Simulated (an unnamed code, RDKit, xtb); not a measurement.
# Isomers of C4H4N2S2, a sample narrowed down

A sample of isomers of C4H4N2S2 is drawn. Aim: find which of them has the lowest free energy at 298.15 K, then its properties. The sample is small against all isomers, and the most stable one of this formula need not be in it.

The funnel: GFN2-xTB relaxations, single points with a density functional, relaxations at PBE0-D3(BJ)/def2-SVP, harmonic vibrations (at GFN2-xTB), and a last energy at a higher level. All values are calculated.

### Step 1. Possible bonding patterns

Isomers were taken from a list of plausible structures; this is a sample, not all of them. That gives 5 candidates.

| label | SMILES | spin |
| --- | --- | --- |
| c242 | CC(=S)c1cnsn1 | singlet |
| c246 | CC(=S)c1ncsn1 | singlet |
| c535 | c1nc2c([nH]1)SSC2 | singlet |
| c654 | NC(=S)c1cncs1 | singlet |
| c960 | C=CSc1cnsn1 | singlet |

Candidates are built by distance geometry, with a force field where one applies, in up to four conformers (letters a to d).

### Step 2. First filter: tight binding

All 8 starts are relaxed the same way. One of them, c535a (taken from a list of plausible isomers, embedded by distance geometry and MMFF94), in full:

The input, start.xyz:

```xyz
12
c535a
C     -1.353270    -0.915809    -0.101947
C     -0.409440    -0.080077     1.594767
C      0.605342    -0.388508     0.713378
C     -0.117434     0.543045     2.877661
N     -1.618093    -0.427004     1.056212
N      0.016635    -0.914201    -0.416876
S      2.235964    -0.134314     1.049632
S      1.738688     0.631233     2.893554
H     -2.025792    -1.252888    -0.843314
H      0.482773    -1.227340    -1.264809
H     -0.413071    -0.134332     3.709428
H     -0.545747     1.507183     3.027442
```

The run is started by

```
xtb start.xyz --gfn 2 --opt
```

Standard output, shortened:

```text
* xtb version 6.7.1
[...]
          :  # basis functions                  48          :
[...]
          :  # electrons                        42          :
[...]
          :  Hamiltonian                  GFN2-xTB          :
[...]
          :  net charge                          0          :
          :  unpaired electrons                  0          :
[...]
   *** convergence criteria satisfied after 13 iterations ***
[...]
   *** GEOMETRY OPTIMIZATION CONVERGED AFTER 7 ITERATIONS ***
[...]
   *** convergence criteria satisfied after 3 iterations ***
[...]
         ::                     SUMMARY                     ::
         :::::::::::::::::::::::::::::::::::::::::::::::::::::
         :: total energy             -22.954052678722 Eh    ::
         :: gradient norm              0.000531001419 Eh/a0 ::
         :: HOMO-LUMO gap              2.038624962073 eV    ::
         ::.................................................::
         :: SCC energy               -23.204273089523 Eh    ::
         :: -> isotropic ES            0.014329600080 Eh    ::
         :: -> anisotropic ES          0.002010664516 Eh    ::
         :: -> anisotropic XC          0.018571565701 Eh    ::
         :: -> dispersion             -0.012286165356 Eh    ::
         :: repulsion energy           0.250220410801 Eh    ::
         :: add. restraining           0.000000000000 Eh    ::
         :: total charge               0.000000000000 e     ::
         :::::::::::::::::::::::::::::::::::::::::::::::::::::
[...]
        21        2.0000           -0.3536766              -9.6240 (HOMO)
        22                         -0.2787585              -7.5854 (LUMO)
[...]
     #   Z          covCN         q      C6AA      α(0)
     1   6          3.178     0.089    25.632     8.266
     2   6          3.327     0.048    24.709     7.895
     3   6          3.139     0.063    26.361     8.402
     4   6          3.801    -0.008    20.719     6.481
     5   7          1.913    -0.258    27.549     7.782
     6   7          2.803    -0.105    23.299     7.169
     7  16          2.007    -0.086   144.631    20.241
     8  16          2.044    -0.108   145.563    20.306
     9   1          0.927     0.051     2.309     2.376
    10   1          0.860     0.178     1.226     1.735
    11   1          0.924     0.068     2.110     2.272
    12   1          0.925     0.067     2.114     2.274
[...]
     #   Z sym  total        # sym  WBO       # sym  WBO       # sym  WBO
 ---------------------------------------------------------------------------
     1   6      3.949 --     5      1.549     6      1.227     9      0.964
                             3      0.109
     2   6      3.966 --     3      1.469     5      1.279     4      1.019
     3   6      3.920 --     2      1.469     6      1.197     7      1.054
                             1      0.109
     4   6      3.975 --     2      1.019     8      0.978    12      0.961
                            11      0.961
     5   7      3.046 --     1      1.549     2      1.279     6      0.103
     6   7      3.572 --     1      1.227     3      1.197    10      0.940
                             5      0.103
     7  16      2.357 --     8      1.098     3      1.054
     8  16      2.153 --     7      1.098     4      0.978
     9   1      0.996 --     1      0.964
[...]
molecular dipole:
                 x           y           z       tot (Debye)
 q only:       -0.292      -0.314      -0.680
   full:       -0.291      -0.469      -1.046       3.006
molecular quadrupole (traceless):
[...]
          | TOTAL ENERGY              -22.954052678722 Eh   |
          | GRADIENT NORM               0.000531001419 Eh/α |
          | HOMO-LUMO GAP               2.038624962073 eV   |
           -------------------------------------------------
[...]
```

### Step 3. What the search left

8 of the 8 relaxations converged. 8 distinct structures remain:

| label | start | SMILES after | spin | energy (kcal/mol) |
| --- | --- | --- | --- | --- |
| c535a | drawn | c1nc2c([nH]1)SSC2 | singlet | 0.0 |
| c654a | drawn | NC(=S)c1cncs1 | singlet | 19.2 |
| c654b | drawn | NC(=S)c1cncs1 | singlet | 21.2 |
| c246a | drawn | CC(=S)c1ncsn1 | singlet | 23.3 |
| c246b | drawn | CC(=S)c1ncsn1 | singlet | 23.5 |
| c242a | drawn | CC(=S)c1cnsn1 | singlet | 24.6 |
| c242b | drawn | CC(=S)c1cnsn1 | singlet | 27.8 |
| c960a | drawn | C=CSc1cnsn1 | singlet | 38.4 |

### Step 4. Screening with a density functional

A choice of the minima (the low ones first, few conformers of a pattern, up to a cap) and the lowest that fell apart get a single point at r2SCAN-D4/def2-SVP on the tight-binding geometry, and one at HF/STO-3G for comparison. The lowest singlets are also tried as triplets at the same geometry (label ending in t). The first, c535a:

The input, input.yaml:

```yaml
crystal:
  periodic: [false, false, false]
  atoms:
    - {symbol: C, position_ang: [-1.342369, -0.910156, -0.151642]}
    - {symbol: C, position_ang: [-0.413169, -0.091286, 1.572283]}
    - {symbol: C, position_ang: [0.591333, -0.394541, 0.689072]}
    - {symbol: C, position_ang: [-0.090624, 0.506165, 2.889439]}
    - {symbol: N, position_ang: [-1.609530, -0.420345, 1.027488]}
    - {symbol: "N", position_ang: [-0.004007, -0.920214, -0.417056]}
    - {symbol: S, position_ang: [2.259753, -0.094512, 1.075977]}
    - {symbol: S, position_ang: [1.745117, 0.667517, 2.970475]}
    - {symbol: H, position_ang: [-2.078144, -1.266892, -0.841935]}
    - {symbol: H, position_ang: [0.460644, -1.243566, -1.248861]}
    - {symbol: H, position_ang: [-0.404073, -0.127569, 3.720667]}
    - {symbol: H, position_ang: [-0.518378, 1.502387, 3.009221]}
basis:
  gaussian: {orbitals: def2-SVP}
scf: {lower_state_search: "off"}
hamiltonian: {xc: {name: r2SCAN}, dispersion: d4}
```

The run is started by

```
dft run input.yaml --threads 4 --pin off --max-ram 7830MiB --events-out events.jsonl --progress --plain --runs-dir runs
```

Standard output, shortened:

```text
Warning: RAYON_NUM_THREADS=4 ignored (pool sized by the plan → 4); use --threads N
Functional definition: r2SCAN
  name "r2SCAN"
[...]
1618 factors; their error is unknown
[...]
mean field -28845.60896665 eV, -1060.0565772683 hartree, gradient 7.5e-6 eV, S^2 0.000000; 0 other end points of the search recorded, 0 dependent functions left out
reference -28845.60897565 eV, -1060.0565775990 hartree; 37, 37 occupied and 103, 103 virtual orbitals, 1618 factors
Total energy: -28845.72036678 eV, -1060.0606711477 hartree
Checks for a lower state left out: stability, starts, cluster_reference, orbital_swaps, neighbouring_geometries, increment
```

It took 1.6 s on 4 threads of Arm Neoverse V2, shared host; peak memory 0.2 GiB.

Relative energies in kcal/mol, each column from its lowest structure that stays in one piece:

| label | SMILES | spin | GFN2-xTB | HF/STO-3G | r2SCAN-D4/def2-SVP |
| --- | --- | --- | --- | --- | --- |
| c654b | NC(=S)c1cncs1 | singlet | 21.2 | 40.8 | 0.0 |
| c654a | NC(=S)c1cncs1 | singlet | 19.2 | 41.6 | 0.2 |
| c535a | c1nc2c([nH]1)SSC2 | singlet | 0.0 | 0.0 | 12.2 |
| c246a | CC(=S)c1ncsn1 | singlet | 23.3 | 37.6 | 19.0 |
| c246b | CC(=S)c1ncsn1 | singlet | 23.5 | 37.6 | 20.2 |
| c242a | CC(=S)c1cnsn1 | singlet | 24.6 | 42.8 | 21.5 |
| c242b | CC(=S)c1cnsn1 | singlet | 27.8 | 44.5 | 27.4 |
| c654bt | NC(=S)c1cncs1 | triplet | – | – | 56.7 |
| c535at | c1nc2c([nH]1)SSC2 | triplet | – | – | 58.9 |

### Step 5. Third filter: density-functional geometries

3 candidates are relaxed at PBE0-D3(BJ)/def2-SVP (chosen among the lowest in one piece, one conformer a pattern). The first, c654b:

The input, input.yaml:

```yaml
basis:
  gaussian: {orbitals: def2-SVP}
crystal:
  periodic: [false, false, false]
  atoms:
    - {symbol: C, position_ang: [-0.844912, 1.529898, -0.068933]}
    - {symbol: C, position_ang: [-0.991199, 0.096026, -0.031594]}
    - {symbol: C, position_ang: [-1.605586, -0.710468, 0.901504]}
    - {symbol: C, position_ang: [-0.943297, -2.272830, -0.458855]}
    - {symbol: "N", position_ang: [-1.376542, 2.252140, 0.934946]}
    - {symbol: "N", position_ang: [-1.565910, -2.027917, 0.641525]}
    - {symbol: S, position_ang: [-0.040079, 2.274034, -1.301413]}
    - {symbol: S, position_ang: [-0.335347, -0.891687, -1.296293]}
    - {symbol: H, position_ang: [-1.903346, 1.834016, 1.681013]}
    - {symbol: H, position_ang: [-1.284457, 3.253295, 0.895712]}
    - {symbol: H, position_ang: [-2.099373, -0.384019, 1.798846]}
    - {symbol: H, position_ang: [-0.800938, -3.261908, -0.847165]}
hamiltonian: {xc: pbe0, dispersion: d3bj}
scf: {lower_state_search: "off"}
relax: {f_tol: 0.006}
```

The run is started by

```
dft run input.yaml --threads 4 --pin off --max-ram 7830MiB --events-out events.jsonl --progress --plain --runs-dir runs
```

Standard output:

```text
Warning: RAYON_NUM_THREADS=4 ignored (pool sized by the plan → 4); use --threads N
The last accepted step is kept in runs//last_step.txt (removed where the run ends without a failure and the disk answers)
Functional definition: PBE0
  name "PBE0"
  parameter a = 0.25
  parameter kappa = 0.804
  parameter beta = 0.06672455060314922
  exchange = (1 - a)*pbe_x(kappa = kappa, mu = beta*pi^2/3) + a*exact_x
  correlation = pbe_c(beta = beta)
these checks for a lower state are left out or cut short: stability, starts, cluster_reference, orbital_swaps, neighbouring_geometries, increment
1567 factors; integrals over basis functions are off by at most 3.4e-4 eV
mean field evaluation 1: about -28826.4946 eV, gradient 6.2e1 eV
mean field evaluation 2: about -28804.5628 eV, gradient 1.1e2 eV
mean field evaluation 4: about -28835.5046 eV, gradient 8.5e0 eV
mean field evaluation 8: about -28835.7422 eV, gradient 3.5e-1 eV
mean field evaluation 16: about -28835.7425 eV, gradient 6.5e-5 eV
mean field -28835.74250300 eV, -1059.6939914169 hartree, gradient 4.6e-6 eV, S^2 0.000000; 0 other end points of the search recorded, 0 dependent functions left out
the calculation of the forces begins
reference -28835.74252706 eV, -1059.6939923013 hartree; 37, 37 occupied and 103, 103 virtual orbitals, 1567 factors
relax step   1: F+E_penalty+E_count = -28836.10841600 eV  Δ(F+E_penalty+E_count) = +0.000e0 eV  max|allowed force component| = 8.675e-1 eV/Å  Δτ_max = 0.0000 Å  (17 SCF iters, accepted)
these checks for a lower state are left out or cut short: stability, starts, cluster_reference, orbital_swaps, neighbouring_geometries, increment
1567 factors; integrals over basis functions are off by at most 3.5e-4 eV
mean field -28835.78606640 eV, -1059.6955923425 hartree, gradient 1.7e-6 eV, S^2 0.000000; 0 other end points of the search recorded, 0 dependent functions left out
the calculation of the forces begins
reference -28835.78609048 eV, -1059.6955932275 hartree; 37, 37 occupied and 103, 103 virtual orbitals, 1567 factors
relax step   2: F+E_penalty+E_count = -28836.15164464 eV  Δ(F+E_penalty+E_count) = -4.323e-2 eV  max|allowed force component| = 4.303e-1 eV/Å  Δτ_max = 0.0236 Å  (23 SCF iters, accepted)
these checks for a lower state are left out or cut short: stability, starts, cluster_reference, orbital_swaps, neighbouring_geometries, increment
1567 factors; integrals over basis functions are off by at most 3.6e-4 eV
mean field evaluation 32: about -28835.7926 eV, gradient 3.9e-4 eV
mean field -28835.79264484 eV, -1059.6958340956 hartree, gradient 1.6e-6 eV, S^2 0.000000; 0 other end points of the search recorded, 0 dependent functions left out
the calculation of the forces begins
reference -28835.79266889 eV, -1059.6958349794 hartree; 37, 37 occupied and 103, 103 virtual orbitals, 1567 factors
relax step   3: F+E_penalty+E_count = -28836.15802365 eV  Δ(F+E_penalty+E_count) = -6.379e-3 eV  max|allowed force component| = 5.853e-2 eV/Å  Δτ_max = 0.0122 Å  (23 SCF iters, accepted)
[... from here on, the SCF cycles and remarks between the steps are left out ...]
relax step   4: F+E_penalty+E_count = -28836.15806757 eV  Δ(F+E_penalty+E_count) = -4.392e-5 eV  max|allowed force component| = 7.372e-2 eV/Å  Δτ_max = 0.0175 Å  (23 SCF iters, accepted)
relax step   5: F+E_penalty+E_count = -28836.15816028 eV  Δ(F+E_penalty+E_count) = -9.271e-5 eV  max|allowed force component| = 6.441e-2 eV/Å  Δτ_max = 0.0107 Å  (23 SCF iters, accepted)
relax step   6: F+E_penalty+E_count = -28836.15850713 eV  Δ(F+E_penalty+E_count) = -3.469e-4 eV  max|allowed force component| = 2.956e-3 eV/Å  Δτ_max = 0.0151 Å  (23 SCF iters, accepted)
relax step   7: F+E_penalty+E_count = -28836.15853601 eV  Δ(F+E_penalty+E_count) = -2.888e-5 eV  max|allowed force component| = 7.350e-3 eV/Å  Δτ_max = 0.0071 Å  (15 SCF iters, accepted)
relax step   8: F+E_penalty+E_count = -28836.15860322 eV  Δ(F+E_penalty+E_count) = -6.721e-5 eV  max|allowed force component| = 2.117e-2 eV/Å  Δτ_max = 0.0212 Å  (22 SCF iters, accepted)
relax step   9: F+E_penalty+E_count = -28836.15843913 eV  Δ(F+E_penalty+E_count) = +1.641e-4 eV  max|allowed force component| = 1.164e-1 eV/Å  Δτ_max = 0.1041 Å  (22 SCF iters, rejected (line search))
relax step  10: F+E_penalty+E_count = -28836.15882538 eV  Δ(F+E_penalty+E_count) = -2.222e-4 eV  max|allowed force component| = 3.656e-2 eV/Å  Δτ_max = 0.0504 Å  (22 SCF iters, accepted)
relax step  11: F+E_penalty+E_count = -28836.15828907 eV  Δ(F+E_penalty+E_count) = +5.363e-4 eV  max|allowed force component| = 1.794e-1 eV/Å  Δτ_max = 0.0967 Å  (22 SCF iters, rejected (line search))
relax step  12: F+E_penalty+E_count = -28836.14822454 eV  Δ(F+E_penalty+E_count) = +1.060e-2 eV  max|allowed force component| = 2.760e-1 eV/Å  Δτ_max = 0.0484 Å  (22 SCF iters, rejected (line search))
relax step  13: F+E_penalty+E_count = -28836.15920012 eV  Δ(F+E_penalty+E_count) = -3.747e-4 eV  max|allowed force component| = 1.942e-2 eV/Å  Δτ_max = 0.0242 Å  (23 SCF iters, accepted)
relax step  14: F+E_penalty+E_count = -28836.15959797 eV  Δ(F+E_penalty+E_count) = -3.978e-4 eV  max|allowed force component| = 4.157e-2 eV/Å  Δτ_max = 0.0485 Å  (22 SCF iters, accepted)
relax step  15: F+E_penalty+E_count = -28836.15948712 eV  Δ(F+E_penalty+E_count) = +1.109e-4 eV  max|allowed force component| = 1.414e-1 eV/Å  Δτ_max = 0.0737 Å  (22 SCF iters, rejected (line search))
relax step  16: F+E_penalty+E_count = -28836.15990216 eV  Δ(F+E_penalty+E_count) = -3.042e-4 eV  max|allowed force component| = 4.169e-2 eV/Å  Δτ_max = 0.0360 Å  (22 SCF iters, accepted)
relax step  17: F+E_penalty+E_count = -28836.16010105 eV  Δ(F+E_penalty+E_count) = -1.989e-4 eV  max|allowed force component| = 3.313e-2 eV/Å  Δτ_max = 0.0359 Å  (22 SCF iters, accepted)
relax step  18: F+E_penalty+E_count = -28836.15998671 eV  Δ(F+E_penalty+E_count) = +1.143e-4 eV  max|allowed force component| = 7.915e-2 eV/Å  Δτ_max = 0.0548 Å  (21 SCF iters, rejected (line search))
relax step  19: F+E_penalty+E_count = -28836.16028438 eV  Δ(F+E_penalty+E_count) = -1.833e-4 eV  max|allowed force component| = 2.715e-2 eV/Å  Δτ_max = 0.0266 Å  (22 SCF iters, accepted)
relax step  20: F+E_penalty+E_count = -28836.16031623 eV  Δ(F+E_penalty+E_count) = -3.185e-5 eV  max|allowed force component| = 2.193e-2 eV/Å  Δτ_max = 0.0140 Å  (23 SCF iters, accepted)
relax step  21: F+E_penalty+E_count = -28836.16033095 eV  Δ(F+E_penalty+E_count) = -1.472e-5 eV  max|allowed force component| = 1.359e-2 eV/Å  Δτ_max = 0.0090 Å  (15 SCF iters, accepted)
these checks for a lower state are left out or cut short: stability, starts, cluster_reference, orbital_swaps, neighbouring_geometries, increment
1567 factors; integrals over basis functions are off by at most 3.7e-4 eV
mean field evaluation 160: about -28835.7948 eV, gradient 7.5e-2 eV
mean field -28835.79483842 eV, -1059.6959147083 hartree, gradient 1.4e-6 eV, S^2 0.000000; 0 other end points of the search recorded, 0 dependent functions left out
the calculation of the forces begins
reference -28835.79486244 eV, -1059.6959155910 hartree; 37, 37 occupied and 103, 103 virtual orbitals, 1567 factors
relax step  22: F+E_penalty+E_count = -28836.16034288 eV  Δ(F+E_penalty+E_count) = -1.193e-5 eV  max|allowed force component| = 5.345e-3 eV/Å  Δτ_max = 0.0015 Å  (14 SCF iters, accepted)
Total energy: -28836.16036689 eV, -1059.7093476319 hartree
Atom 0 at    -0.798622     1.550464    -0.059753 Å, force     0.003940     0.004372    -0.001546 eV/Å
Atom 1 at    -0.973696     0.097269    -0.023521 Å, force     0.000782    -0.005345    -0.003857 eV/Å
Atom 2 at    -1.501145    -0.714091     0.960665 Å, force    -0.000090    -0.000711     0.000827 eV/Å
Atom 3 at    -0.997514    -2.269451    -0.481185 Å, force     0.000431     0.000845     0.001414 eV/Å
Atom 4 at    -1.443045     2.240841     0.898318 Å, force    -0.003646     0.003367     0.002636 eV/Å
Atom 5 at    -1.511772    -2.044393     0.695443 Å, force    -0.000210     0.000537    -0.002238 eV/Å
Atom 6 at     0.152186     2.280748    -1.200470 Å, force    -0.003980    -0.002881     0.004115 eV/Å
Atom 7 at    -0.453641    -0.883143    -1.344369 Å, force    -0.002878     0.002226     0.004486 eV/Å
Atom 8 at    -2.136977     1.814064     1.496845 Å, force     0.003526    -0.002484    -0.003276 eV/Å
Atom 9 at    -1.349539     3.248447     0.897711 Å, force     0.001170    -0.000513    -0.001242 eV/Å
Atom 10 at    -1.875333    -0.362236     1.925350 Å, force     0.000592     0.000513    -0.001476 eV/Å
Atom 11 at    -0.901887    -3.267940    -0.915741 Å, force     0.000364     0.000076     0.000158 eV/Å
Dipole moment:    -0.427184     0.022193     0.402517 e Å
Checks for a lower state left out: stability, starts, cluster_reference, orbital_swaps, neighbouring_geometries, increment
```

Run time: 38 s. Hardware: 4 threads of Arm Neoverse V2, shared host; peak memory 0.38 GiB.

Energy change by step (eV): 0.0000, -0.0432, -0.0496, -0.0497, -0.0497, -0.0501, -0.0501, -0.0502, -0.0500, -0.0504, -0.0499, -0.0398, -0.0508, -0.0512, -0.0511, -0.0515, -0.0517, -0.0516, -0.0519, -0.0519, -0.0519, -0.0519.

After the run. Bond lengths: C1–C2 1.464 Å, C2–C3 1.380 Å, C1–N5 1.345 Å, C3–N6 1.357 Å, C4–N6 1.304 Å, C1–S7 1.655 Å, C2–S8 1.725 Å, C4–S8 1.721 Å, N5–H9 1.011 Å, N5–H10 1.012 Å, C3–H11 1.093 Å, C4–H12 1.093 Å. Some angles: C1–C2–C3 130.3°, C1–C2–S8 120.6°, C3–C2–S8 109.1°, C2–C1–N5 115.7°, C2–C1–S7 121.6°, N5–C1–S7 122.7°, C2–C3–N6 116.1°, C3–N6–C4 110.0°, N6–C4–S8 116.0°, C2–S8–C4 88.8°.

### Step 6. Ranking at PBE0-D3(BJ)/def2-SVP

| label | spin | r2SCAN-D4/def2-SVP (kcal/mol) | PBE0-D3(BJ)/def2-SVP, relaxed (kcal/mol) | time |
| --- | --- | --- | --- | --- |
| c654b | singlet | 0.0 | 0.0 | 38 s |
| c535a | singlet | 12.2 | 6.6 | 25 s |
| c246a | singlet | 19.0 | 19.4 | 12 s |

c654b: Bond lengths: C1–C2 1.464 Å, C2–C3 1.380 Å, C1–N5 1.345 Å, C3–N6 1.357 Å, C4–N6 1.304 Å, C1–S7 1.655 Å, C2–S8 1.725 Å, C4–S8 1.721 Å, N5–H9 1.011 Å, N5–H10 1.012 Å, C3–H11 1.093 Å, C4–H12 1.093 Å. Some angles: C1–C2–C3 130.3°, C1–C2–S8 120.6°, C3–C2–S8 109.1°, C2–C1–N5 115.7°, C2–C1–S7 121.6°, N5–C1–S7 122.7°, C2–C3–N6 116.1°, C3–N6–C4 110.0°, N6–C4–S8 116.0°, C2–S8–C4 88.8°.

c535a: Bond lengths: C2–C3 1.373 Å, C2–C4 1.493 Å, C1–N5 1.311 Å, C2–N5 1.360 Å, C1–N6 1.372 Å, C3–N6 1.364 Å, C3–S7 1.747 Å, C4–S8 1.835 Å, S7–S8 2.138 Å, C1–H9 1.090 Å, N6–H10 1.011 Å, C4–H11 1.101 Å, C4–H12 1.104 Å. Some angles: C2–C3–N6 105.8°, C2–C3–S7 120.8°, N6–C3–S7 133.2°, C3–C2–C4 118.4°, C3–C2–N5 110.6°, C4–C2–N5 130.8°, C2–C4–S8 105.9°, C1–N5–C2 105.3°, N5–C1–N6 112.0°, C1–N6–C3 106.3°.

c246a: Bond lengths: C1–C2 1.494 Å, C2–C3 1.479 Å, C3–N5 1.368 Å, C4–N5 1.294 Å, C3–N6 1.320 Å, C2–S7 1.626 Å, C4–S8 1.728 Å, N6–S8 1.646 Å, C1–H9 1.102 Å, C1–H10 1.096 Å, C1–H11 1.102 Å, C4–H12 1.093 Å. Some angles: C1–C2–C3 115.4°, C1–C2–S7 123.3°, C3–C2–S7 121.2°, C2–C3–N5 122.3°, C2–C3–N6 119.2°, N5–C3–N6 118.5°, C3–N5–C4 109.1°, N5–C4–S8 112.3°, C3–N6–S8 108.5°, C4–S8–N6 91.7°. A long bond or contact: N5–S7 3.063 Å.

(Continued in part 2 of 2.)
